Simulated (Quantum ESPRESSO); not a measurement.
# TaTiSe4 (P4/mmm) in Quantum ESPRESSO: reference runs

How does TaTiSe4 come out in PBE? The cell is run as given.

All numbers are computed with Quantum ESPRESSO 7.5; they aren't measurements. Logs are shortened: lines on timing, memory, paths and dates and some standing lists are left out, and cuts for length are marked.

## Step 1: The crystal as given

It takes space group P4/mmm (No. 123, tetragonal). Conventional cell: a = 4.836 Å, b = 4.836 Å, c = 7.048 Å, α = 90.00°, β = 90.00°, γ = 90.00°. Ti (site symmetry 4/mmm) is surrounded by 2 Se at 2.34 Å. Ta (site symmetry 4/mmm) is surrounded by 4 Ti at 3.42 Å. Se (site symmetry 4mm) has 1 Ti at 2.34 Å and 1 Se at 2.37 Å as nearest neighbours. Around Se (site symmetry mmm) lie 4 Se at 2.69 Å.

The cell was built by a generator and needn't be a form met in nature.

## Step 2: Single point, PBE

Input file pw.in:

```
&CONTROL
  calculation = 'scf'
  prefix = 'pwscf'
  outdir = './tmp'
  pseudo_dir = './pseudo'
  tprnfor = .true.
  tstress = .true.
  disk_io = 'low'
/
&SYSTEM
  ibrav = 0
  nat = 6
  ntyp = 3
  ecutwfc = 55
  ecutrho = 440
  nbnd = 34
  occupations = 'smearing'
  smearing = 'fd'
  degauss = 0.00367493
/
&ELECTRONS
  conv_thr = 1.2d-09
  electron_maxstep = 120
  mixing_beta = 0.5
/
ATOMIC_SPECIES
Ti    47.8670 ti_pbe_v1.4.uspp.F.UPF
Ta   180.9479 Ta_pbe_v1.uspp.F.UPF
Se    78.9710 Se_pbe_v1.uspp.F.UPF
CELL_PARAMETERS angstrom
   4.8359258400    0.0000000000    0.0000000000
   0.0000000000    4.8359258400    0.0000000000
   0.0000000000    0.0000000000    7.0483058500
ATOMIC_POSITIONS crystal
Ti     0.5000000000    0.5000000000    0.5000000000
Ta     0.0000000000    0.0000000000    0.5000000000
Se     0.5000000000    0.5000000000    0.1682867600
Se     0.5000000000    0.5000000000    0.8317132400
Se     0.0000000000    0.5000000000    0.0000000000
Se     0.5000000000    0.0000000000    0.0000000000
K_POINTS automatic
6 6 4 0 0 0
```

Input file pp_density.in:

```
&INPUTPP
  prefix = 'pwscf'
  outdir = './tmp'
  filplot = 'density.dat'
  plot_num = 0
/
&PLOT
  nfile = 1
  filepp(1) = 'density.dat'
  iflag = 3
  output_format = 6
  fileout = 'density.cube'
/
```

Input file pp_potential.in:

```
&INPUTPP
  prefix = 'pwscf'
  outdir = './tmp'
  filplot = 'potential.dat'
  plot_num = 11
/
&PLOT
  nfile = 1
  filepp(1) = 'potential.dat'
  iflag = 3
  output_format = 6
  fileout = 'potential.cube'
/
```

Potentials or basis: SSSP 1.3 efficiency PBE.

Launch:

```
$ OMP_NUM_THREADS=1 pw.x -in pw.in > pw.out
$ OMP_NUM_THREADS=1 pp.x -in pp_density.in > pp_density.out
$ OMP_NUM_THREADS=1 pp.x -in pp_potential.in > pp_potential.out
```

pw.out:

```text
This program is part of the open-source Quantum ESPRESSO suite
     for quantum simulation of materials; please cite
[... 9 lines left out ...]
     --------------------
     sticks:   dense  smooth     PW     G-vecs:    dense   smooth      PW
     Sum        2933    1465    421               173373    61343    9509

     Using Slab Decomposition

     bravais-lattice index     =            0
     lattice parameter (alat)  =       9.1386  a.u.
     unit-cell volume          =    1112.3478 (a.u.)^3
     number of atoms/cell      =            6
     number of atomic types    =            3
     number of electrons       =        49.00
     number of Kohn-Sham states=           34
     kinetic-energy cutoff     =      55.0000  Ry
     charge density cutoff     =     440.0000  Ry
     scf convergence threshold =      1.2E-09
     mixing beta               =       0.5000
     number of iterations used =            8  plain     mixing
     Exchange-correlation= SLA  PW   PBE  PBE
                           (   1   4   3   4   0   0   0)

     celldm(1)=   9.138575  celldm(2)=   0.000000  celldm(3)=   0.000000
     celldm(4)=   0.000000  celldm(5)=   0.000000  celldm(6)=   0.000000

     crystal axes: (cart. coord. in units of alat)
               a(1) = (   1.000000   0.000000   0.000000 )
               a(2) = (   0.000000   1.000000   0.000000 )
               a(3) = (   0.000000   0.000000   1.457488 )

     reciprocal axes: (cart. coord. in units 2 pi/alat)
               b(1) = (  1.000000  0.000000  0.000000 )
               b(2) = (  0.000000  1.000000  0.000000 )
               b(3) = (  0.000000  0.000000  0.686112 )

     PseudoPot. # 1 for Ti read from file:
     ti_pbe_v1.4.uspp.F.UPF
     Pseudo is Ultrasoft + core correction, Zval = 12.0
     Generated by new atomic code, or converted to UPF format
     Using radial grid of  851 points,  6 beta functions with:
                l(1) =   0
                l(2) =   0
                l(3) =   1
                l(4) =   1
                l(5) =   2
                l(6) =   2
     Q(r) pseudized with  6 coefficients,  rinner =    1.000   1.000   1.000
                                                       1.000   1.000

     PseudoPot. # 2 for Ta read from file:
     Ta_pbe_v1.uspp.F.UPF
     Pseudo is Ultrasoft + core correction, Zval = 13.0
     Generated by new atomic code, or converted to UPF format
     Using radial grid of  921 points,  7 beta functions with:
                l(1) =   0
                l(2) =   0
                l(3) =   1
                l(4) =   1
                l(5) =   2
                l(6) =   2
                l(7) =   3
     Q(r) pseudized with  6 coefficients,  rinner =    1.300   1.300   1.300
                                                       1.300   1.300   1.300
                                                       1.300

     PseudoPot. # 3 for Se read from file:
     Se_pbe_v1.uspp.F.UPF
     Pseudo is Ultrasoft + core correction, Zval =  6.0
     Generated by new atomic code, or converted to UPF format
     Using radial grid of  877 points,  6 beta functions with:
                l(1) =   0
                l(2) =   0
                l(3) =   1
                l(4) =   1
                l(5) =   2
                l(6) =   2
     Q(r) pseudized with  8 coefficients,  rinner =    1.300   1.300   1.300
                                                       1.300   1.300

     atomic species   valence    mass     pseudopotential
     Ti               12.00    47.86700     Ti( 1.00)
     Ta               13.00   180.94790     Ta( 1.00)
     Se                6.00    78.97100     Se( 1.00)

     16 Sym. Ops., with inversion, found

   Cartesian axes

     site n.     atom                  positions (alat units)
         1        Ti     tau(   1) = (   0.5000000   0.5000000   0.7287442  )
         2        Ta     tau(   2) = (   0.0000000   0.0000000   0.7287442  )
         3        Se     tau(   3) = (   0.5000000   0.5000000   0.2452760  )
         4        Se     tau(   4) = (   0.5000000   0.5000000   1.2122124  )
         5        Se     tau(   5) = (   0.0000000   0.5000000   0.0000000  )
         6        Se     tau(   6) = (   0.5000000   0.0000000   0.0000000  )

     number of k points=    30  Fermi-Dirac smearing, width (Ry)=  0.0037
                       cart. coord. in units 2pi/alat
        k(    1) = (   0.0000000   0.0000000   0.0000000), wk =   0.0138889
        k(    2) = (   0.0000000   0.0000000   0.1715280), wk =   0.0277778
        k(    3) = (   0.0000000   0.0000000  -0.3430559), wk =   0.0138889
        k(    4) = (   0.0000000   0.1666667   0.0000000), wk =   0.0555556
        k(    5) = (   0.0000000   0.1666667   0.1715280), wk =   0.1111111
        k(    6) = (   0.0000000   0.1666667  -0.3430559), wk =   0.0555556
[... 22 lines left out ...]
        k(   29) = (  -0.5000000  -0.5000000   0.1715280), wk =   0.0277778
        k(   30) = (  -0.5000000  -0.5000000  -0.3430559), wk =   0.0138889

     Dense  grid:   173373 G-vectors     FFT dimensions: (  64,  64,  90)

     Smooth grid:    61343 G-vectors     FFT dimensions: (  45,  45,  64)

     Initial potential from superposition of free atoms

     starting charge      47.9986, renormalised to      49.0000

     negative rho (up, down):  9.855E-02 0.000E+00
     Starting wfcs are   39 randomized atomic wfcs

     Self-consistent Calculation

     iteration #  1     ecut=    55.00 Ry     beta= 0.50
     Davidson diagonalization with overlap
     ethr =  1.00E-02,  avg # of iterations =  2.4

     negative rho (up, down):  9.685E-02 0.000E+00

     total energy              =    -416.97068595 Ry
     estimated scf accuracy    <      27.59262576 Ry

     iteration #  2     ecut=    55.00 Ry     beta= 0.50
     Davidson diagonalization with overlap
     ethr =  1.00E-02,  avg # of iterations =  6.6
[... 217 lines left out ...]
     negative rho (up, down):  9.783E-02 0.000E+00

     total energy              =    -434.84298411 Ry
     estimated scf accuracy    <       0.00166692 Ry

     iteration # 27     ecut=    55.00 Ry     beta= 0.50
     Davidson diagonalization with overlap
     c_bands:  1 eigenvalues not converged
     ethr =  3.40E-06,  avg # of iterations =  8.2

     negative rho (up, down):  9.789E-02 0.000E+00

     total energy              =    -434.84375612 Ry
     estimated scf accuracy    <       0.01974396 Ry

     iteration # 28     ecut=    55.00 Ry     beta= 0.50
     Davidson diagonalization with overlap
     ethr =  3.40E-06,  avg # of iterations =  2.0
[... 78 lines left out ...]
     iteration # 37     ecut=    55.00 Ry     beta= 0.50
     Davidson diagonalization with overlap
     ethr =  2.57E-11,  avg # of iterations =  5.2

     negative rho (up, down):  9.793E-02 0.000E+00

     End of self-consistent calculation

          k = 0.0000 0.0000 0.0000 (  7611 PWs)   bands (ev):

   -62.7644 -50.4958 -29.4231 -28.9308 -28.9308 -26.8025 -26.8025 -26.7357
   -10.1204  -6.0947  -5.4908  -4.6033  -0.1942  -0.1942   0.2118   3.7507
     3.7722   3.7722   4.5590   4.8572   5.7058   5.8186   5.8186   5.9430
     6.5535   7.1217   7.1217   7.1697   8.2759   8.2759   8.4797   8.4797
     8.5295   9.1063

          k = 0.0000 0.0000 0.1715 (  7635 PWs)   bands (ev):
[... 73 lines left out ...]
   -62.7644 -50.4958 -29.4230 -28.9313 -28.9301 -26.8042 -26.8033 -26.7357
    -9.6763  -6.5912  -6.1690  -4.9202   0.0186   0.4755   1.7103   3.4190
     4.0413   4.5357   4.6871   5.0295   5.5236   5.7038   5.9880   6.3435
     6.5384   6.7300   6.9809   7.1336   7.2804   7.3678   7.4548   7.5513
     7.7444   9.2806

          k = 0.0000-0.5000-0.3431 (  7676 PWs)   bands (ev):

   -62.7644 -50.4958 -29.4230 -28.9313 -28.9301 -26.8042 -26.8033 -26.7357
    -9.6372  -6.5906  -6.3288  -4.8905   0.0039   1.0482   1.6426   3.5418
     4.1786   4.2082   4.6691   5.1791   5.2260   5.3002   5.9342   6.6720
     6.6946   6.7463   6.9017   6.9040   7.0849   7.0909   7.3306   7.6985
     7.7112   8.8683

          k = 0.1667 0.1667 0.0000 (  7655 PWs)   bands (ev):

   -62.7644 -50.4958 -29.4230 -28.9311 -28.9305 -26.8034 -26.8026 -26.7357
    -9.9448  -6.0453  -5.8166  -5.1187  -0.3247   0.6328   1.2262   2.9197
     2.9200   3.9150   4.7320   5.5807   5.8647   5.8680   6.0857   6.1221
     6.6645   6.7059   7.1123   7.5144   7.7865   8.1007   8.3160   8.3561
     8.4558   9.1431
[... 51 lines left out ...]
   -62.7644 -50.4958 -29.4230 -28.9315 -28.9306 -26.8038 -26.8032 -26.7357
    -9.5739  -6.5774  -6.1460  -5.3708   0.1555   1.1278   1.7530   3.0256
     3.2655   4.1629   5.2241   5.4927   5.6851   6.0579   6.1336   6.3893
     6.5703   6.6768   6.9618   6.9639   7.1720   7.4723   7.6771   7.6947
     8.1032   9.3049

          k = 0.1667-0.5000-0.3431 (  7664 PWs)   bands (ev):

   -62.7644 -50.4958 -29.4230 -28.9315 -28.9306 -26.8038 -26.8032 -26.7357
    -9.5329  -6.5771  -6.3062  -5.3531   0.4824   1.3674   1.7096   3.0536
     3.3676   4.1420   4.8110   5.1915   5.6049   5.9665   6.1069   6.2536
     6.6036   6.9330   6.9397   7.0036   7.0472   7.3127   7.6110   7.9004
     7.9073   8.8854

          k = 0.3333 0.3333 0.0000 (  7667 PWs)   bands (ev):

   -62.7644 -50.4958 -29.4229 -28.9318 -28.9313 -26.8036 -26.8028 -26.7357
    -9.5112  -6.3248  -6.0485  -5.9429  -0.2534   2.1229   2.1309   2.5320
     2.7063   3.4603   4.7354   6.0343   6.1627   6.4813   6.5951   6.6154
     6.7951   6.9035   6.9281   7.2811   7.4238   7.6092   7.9069   8.1062
     9.0459   9.1969
[... 27 lines left out ...]
   -62.7644 -50.4958 -29.4229 -28.9320 -28.9316 -26.8032 -26.8030 -26.7357
    -9.3272  -6.5495  -6.1753  -6.0755   0.2358   1.8414   2.1857   2.7833
     2.8401   4.0303   5.1745   5.5875   5.7979   6.0729   6.2573   6.6294
     6.7797   6.9846   7.1755   7.2078   7.2926   7.6282   7.7569   7.9584
     8.4640   9.0627

          k = 0.3333-0.5000-0.3431 (  7668 PWs)   bands (ev):

   -62.7644 -50.4958 -29.4229 -28.9320 -28.9316 -26.8032 -26.8030 -26.7357
    -9.2802  -6.5498  -6.2598  -6.1515   0.7930   1.8556   2.2298   2.7767
     2.9155   3.9390   4.9053   5.0354   5.7506   5.7537   6.1037   6.5751
     6.7405   7.0030   7.1844   7.3900   7.5024   7.7831   7.8908   8.1063
     8.4855   8.7501

          k =-0.5000-0.5000 0.0000 (  7688 PWs)   bands (ev):

   -62.7644 -50.4958 -29.4229 -28.9322 -28.9322 -26.8028 -26.8028 -26.7356
    -9.2193  -6.5347  -6.5347  -5.8898  -0.2190   1.8428   1.8428   2.5722
     4.2134   4.2134   5.2712   5.4533   5.5891   6.6397   6.6426   6.6426
     6.8709   7.3053   7.3637   7.4445   7.4445   7.6471   7.6471   7.6656
     7.7855   9.3086

          k =-0.5000-0.5000 0.1715 (  7668 PWs)   bands (ev):

   -62.7644 -50.4958 -29.4229 -28.9322 -28.9322 -26.8028 -26.8028 -26.7356
    -9.1704  -6.5353  -6.5353  -6.0666   0.2661   1.8876   1.8876   2.6354
     4.0578   4.0578   5.1039   5.4566   5.5414   6.1034   6.6729   6.6806
     6.6992   6.6992   7.3319   7.5160   7.5160   7.6351   7.7764   7.9349
     7.9349   9.2521

          k =-0.5000-0.5000-0.3431 (  7656 PWs)   bands (ev):

   -62.7644 -50.4958 -29.4229 -28.9322 -28.9322 -26.8028 -26.8028 -26.7357
    -9.1181  -6.5359  -6.5359  -6.2360   0.8557   1.9363   1.9363   2.7060
     3.9126   3.9126   4.9254   4.9255   5.4598   5.7332   6.5540   6.6187
     6.6900   6.6900   7.3652   7.5979   7.7673   7.8216   7.8216   8.1322
     8.1322   9.1575

     the Fermi energy is     6.6059 ev

!    total energy              =    -434.84418092 Ry
     estimated scf accuracy    <          6.8E-10 Ry
     smearing contrib. (-TS)   =      -0.00686674 Ry
     internal energy E=F+TS    =    -434.83731418 Ry

     The total energy is F=E-TS. E is the sum of the following terms:
     one-electron contribution =    -128.31122781 Ry
     hartree contribution      =      77.43811500 Ry
     xc contribution           =    -178.45814042 Ry
     ewald contribution        =    -205.50606095 Ry

     convergence has been achieved in  37 iterations

     negative rho (up, down):  9.793E-02 0.000E+00

     Forces acting on atoms (cartesian axes, Ry/au):

     atom    1 type  1   force =     0.00000000    0.00000000    0.00000000
     atom    2 type  2   force =     0.00000000    0.00000000    0.00000000
     atom    3 type  3   force =     0.00000000    0.00000000    0.11188381
     atom    4 type  3   force =     0.00000000    0.00000000   -0.11188381
     atom    5 type  3   force =     0.00000000    0.00000000    0.00000000
     atom    6 type  3   force =     0.00000000    0.00000000    0.00000000

     Total force =     0.158228     Total SCF correction =     0.000008

     Computing stress (Cartesian axis) and pressure

     negative rho (up, down):  9.793E-02 0.000E+00
          total   stress  (Ry/bohr**3)                   (kbar)     P=       13.38
  -0.00036683   0.00000000   0.00000000          -53.96        0.00        0.00
   0.00000000  -0.00036683   0.00000000            0.00      -53.96        0.00
   0.00000000   0.00000000   0.00100647            0.00        0.00      148.06

=------------------------------------------------------------------------------=
   JOB DONE.
=------------------------------------------------------------------------------=
```

Run time: 7.6 min. Hardware: 1 thread of Intel Xeon 6975P-C (Granite Rapids), shared host; peak memory 1.2 GiB.

What came out:

| Property | Result |
| --- | --- |
| Free energy | -5916.3565 eV |
| Pressure | 1.3 GPa |
| Largest force | 2.877 eV/Å |
| Band gap on the k mesh | none (metal or under the smearing width) |

Forces in eV/Å, atoms in the order of the input:
```
Ti   0.000  0.000  0.000
Ta   0.000  0.000  0.000
Se   0.000  0.000  2.877
Se   0.000  0.000 -2.877
Se   0.000  0.000  0.000
Se   0.000  0.000  0.000
```

Stress tensor (GPa, compression positive):
```
-5.40  0.00  0.00
 0.00 -5.40  0.00
 0.00  0.00 14.81
```

Levels at points of the mesh, in eV from the Fermi level:
```tsv
k point	band 21	band 22	band 23	band 24	band 25	band 26	band 27	band 28	band 29	band 30
(0.00, 0.00, 0.00)	-0.90	-0.79	-0.79	-0.66	-0.05	0.52	0.52	0.56	1.67	1.67
(0.00, 0.00, -0.50)	-0.85	-0.85	-0.66	-0.48	-0.47	-0.30	-0.30	0.83	1.03	1.03
(0.00, -0.50, 0.00)	-0.94	-0.82	-0.46	-0.14	-0.12	0.31	0.32	0.37	0.54	0.75
(0.00, -0.50, -0.50)	-1.38	-1.31	-0.67	0.07	0.09	0.14	0.30	0.30	0.48	0.49
(-0.50, -0.50, 0.00)	-1.02	0.03	0.04	0.04	0.27	0.70	0.76	0.84	0.84	1.04
(-0.50, -0.50, -0.50)	-1.15	-0.87	-0.05	0.01	0.08	0.08	0.76	0.99	1.16	1.22
```

Caveat: forces of over 1 eV/Å show positions far from the minimum, so gaps and moduli don't describe the material at rest. Spin-orbit coupling is left out, which matters for the levels of Ta.
